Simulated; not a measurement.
**FH4NSi: interaction energy of a dimer with the counterpoise correction**

The task is the interaction energy of a dimer with the counterpoise correction, for FH4NSi. SMILES: N[SiH2]F.

Program: an electronic-structure code, driven from Python. Level of theory: Hartree-Fock/def2-SVPD. These are calculated values, not measurements.

## Step 1: The structure

Bond lengths: N1–Si2 1.636 Å, Si2–F3 1.599 Å, N1–H4 0.998 Å, N1–H5 1.036 Å, Si2–H6 1.486 Å, Si2–H7 1.501 Å. Angles: N1–Si2–F3 103.0°, N1–Si2–H6 109.2°, N1–Si2–H7 108.4°, F3–Si2–H6 111.4°, F3–Si2–H7 111.2°, H6–Si2–H7 113.1°, Si2–N1–H4 109.1°, Si2–N1–H5 110.1°, H4–N1–H5 107.4°.

No structure file is read: the coordinates are typed or built in the script.

## Step 2: The script

run_dimer.py reads:

```python
import dft as az

BASIS_SET = "def2-SVPD"
FUNCTIONAL = "hf"

FIRST = [
    ("N", (-0.7004, 0.4712, -0.6097)),
    ("Si", (0.5218, -0.0242, 0.359)),
    ("F", (0.1831, -1.5669, 0.6057)),
    ("H", (-0.69, -0.0679, -1.449)),
    ("H", (-1.6116, 0.3053, -0.1459)),
    ("H", (0.4833, 0.7482, 1.628)),
    ("H", (1.8141, 0.1343, -0.3883)),
]
SECOND = [
    ("N", (-0.2532, 2.1566, -3.2388)),
    ("Si", (-1.7278, 2.4513, -3.8838)),
    ("F", (-2.5208, 3.1313, -2.6738)),
    ("H", (0.1522, 3.0193, -2.9447)),
    ("H", (-0.3453, 1.5555, -2.4002)),
    ("H", (-2.3521, 1.1636, -4.2845)),
    ("H", (-1.5626, 3.4077, -5.0291)),
]

def energy(atoms, ghosts=()):
    molecule = az.Crystal.molecule()
    for symbol, xyz in atoms:
        molecule = molecule.atom(symbol, xyz)
    calc = (
        molecule.calculation()
        .basis(gaussian=BASIS_SET)
        .functional(FUNCTIONAL)
    )
    deck = calc.input()
    if ghosts:
        deck = deck.set(az.key.basis.gaussian.ghost_atoms, [{"symbol": s, "position_ang": list(xyz)} for s, xyz in ghosts])
    return az.Session.from_dict(deck).plan().execute().report["free_energy_ev"]

both = energy(FIRST + SECOND)
alone = energy(FIRST) + energy(SECOND)
ghosted = energy(FIRST, SECOND) + energy(SECOND, FIRST)
print(f"dimer {both:.6f} eV")
print(f"interaction, uncorrected   {96.485332 * (both - alone):8.3f} kJ/mol")
print(f"interaction, counterpoise  {96.485332 * (both - ghosted):8.3f} kJ/mol")
print(f"basis-set superposition    {96.485332 * (alone - ghosted):8.3f} kJ/mol")
```

## Step 3: What the engine is handed

The engine receives this input (first run):

```yaml
crystal:
  periodic: [false, false, false]
  atoms:
    - { symbol: "N", position_ang: [-0.7004, 0.4712, -0.6097] }
    - { symbol: Si, position_ang: [0.5218, -0.0242, 0.359] }
    - { symbol: F, position_ang: [0.1831, -1.5669, 0.6057] }
    - { symbol: H, position_ang: [-0.69, -0.0679, -1.449] }
    - { symbol: H, position_ang: [-1.6116, 0.3053, -0.1459] }
    - { symbol: H, position_ang: [0.4833, 0.7482, 1.628] }
    - { symbol: H, position_ang: [1.8141, 0.1343, -0.3883] }
    - { symbol: "N", position_ang: [-0.2532, 2.1566, -3.2388] }
    - { symbol: Si, position_ang: [-1.7278, 2.4513, -3.8838] }
    - { symbol: F, position_ang: [-2.5208, 3.1313, -2.6738] }
    - { symbol: H, position_ang: [0.1522, 3.0193, -2.9447] }
    - { symbol: H, position_ang: [-0.3453, 1.5555, -2.4002] }
    - { symbol: H, position_ang: [-2.3521, 1.1636, -4.2845] }
    - { symbol: H, position_ang: [-1.5626, 3.4077, -5.0291] }
basis:
  gaussian:
    orbitals: def2-SVPD
hamiltonian:
  xc: hf
```

## Step 4: Running it

Launch:

```console
$ python run_dimer.py
```

Log:

```text
dimer -24219.394039 eV
interaction, uncorrected      2.380 kJ/mol
interaction, counterpoise     6.834 kJ/mol
basis-set superposition       4.454 kJ/mol
```

Wall time 8.3 s (1 thread of Arm Neoverse V2, shared host); peak memory 0.51 GiB.

## Step 5: What changed from run to run

The engine's inputs for some of the other runs:

Run 2, against run 1:

```diff
@@ -11,7 +10,0 @@
-    - { symbol: "N", position_ang: [-0.2532, 2.1566, -3.2388] }
-    - { symbol: Si, position_ang: [-1.7278, 2.4513, -3.8838] }
-    - { symbol: F, position_ang: [-2.5208, 3.1313, -2.6738] }
-    - { symbol: H, position_ang: [0.1522, 3.0193, -2.9447] }
-    - { symbol: H, position_ang: [-0.3453, 1.5555, -2.4002] }
-    - { symbol: H, position_ang: [-2.3521, 1.1636, -4.2845] }
-    - { symbol: H, position_ang: [-1.5626, 3.4077, -5.0291] }
```

Run 4, against run 1:

```diff
@@ -11,7 +10,0 @@
-    - { symbol: "N", position_ang: [-0.2532, 2.1566, -3.2388] }
-    - { symbol: Si, position_ang: [-1.7278, 2.4513, -3.8838] }
-    - { symbol: F, position_ang: [-2.5208, 3.1313, -2.6738] }
-    - { symbol: H, position_ang: [0.1522, 3.0193, -2.9447] }
-    - { symbol: H, position_ang: [-0.3453, 1.5555, -2.4002] }
-    - { symbol: H, position_ang: [-2.3521, 1.1636, -4.2845] }
-    - { symbol: H, position_ang: [-1.5626, 3.4077, -5.0291] }
@@ -20,0 +14,8 @@
+    ghost_atoms:
+      - { symbol: "N", position_ang: [-0.2532, 2.1566, -3.2388] }
+      - { symbol: Si, position_ang: [-1.7278, 2.4513, -3.8838] }
+      - { symbol: F, position_ang: [-2.5208, 3.1313, -2.6738] }
+      - { symbol: H, position_ang: [0.1522, 3.0193, -2.9447] }
+      - { symbol: H, position_ang: [-0.3453, 1.5555, -2.4002] }
+      - { symbol: H, position_ang: [-2.3521, 1.1636, -4.2845] }
+      - { symbol: H, position_ang: [-1.5626, 3.4077, -5.0291] }
```

Run 5, against run 1:

```diff
@@ -4,7 +3,0 @@
-    - { symbol: "N", position_ang: [-0.7004, 0.4712, -0.6097] }
-    - { symbol: Si, position_ang: [0.5218, -0.0242, 0.359] }
-    - { symbol: F, position_ang: [0.1831, -1.5669, 0.6057] }
-    - { symbol: H, position_ang: [-0.69, -0.0679, -1.449] }
-    - { symbol: H, position_ang: [-1.6116, 0.3053, -0.1459] }
-    - { symbol: H, position_ang: [0.4833, 0.7482, 1.628] }
-    - { symbol: H, position_ang: [1.8141, 0.1343, -0.3883] }
@@ -20,0 +14,8 @@
+    ghost_atoms:
+      - { symbol: "N", position_ang: [-0.7004, 0.4712, -0.6097] }
+      - { symbol: Si, position_ang: [0.5218, -0.0242, 0.359] }
+      - { symbol: F, position_ang: [0.1831, -1.5669, 0.6057] }
+      - { symbol: H, position_ang: [-0.69, -0.0679, -1.449] }
+      - { symbol: H, position_ang: [-1.6116, 0.3053, -0.1459] }
+      - { symbol: H, position_ang: [0.4833, 0.7482, 1.628] }
+      - { symbol: H, position_ang: [1.8141, 0.1343, -0.3883] }
```

## Step 6: What each run gave

From the records of these 5 runs:

```csv
run,system,ghost atoms,energy (eV),SCF cycles,CPU time (s)
1,F2H8N2Si2,not set,-24219.3940,12,3.2
2,FH4NSi,not set,-12109.7096,12,0.56
3,FH4NSi,not set,-12109.7092,12,0.53
4,FH4NSi,a list of 7,-12109.7357,12,1.8
5,FH4NSi,a list of 7,-12109.7292,12,1.8
```

Totals carry meaning only in balanced differences at one level of theory.

## Step 7: Results

```
                        quantity         value
 interaction energy, uncorrected  2.380 kJ/mol
interaction energy, counterpoise  6.834 kJ/mol
                   runs compared             5
```

**Reading.** The pair is unbound at this geometry and level. Uncorrected it is 2.380 kJ/mol, with the counterpoise correction 6.834 kJ/mol; the difference, 4.45 kJ/mol, is the superposition error. The pose is repulsive. Reading the output:
- The dimer is a generated trial pose of unrelaxed monomers, not a minimum, so the figure is no binding energy, and the basis set is small.
- This level lacks the dispersion part of the attraction (electrostatics and induction are there), which can decide the sign where the interaction is weak.
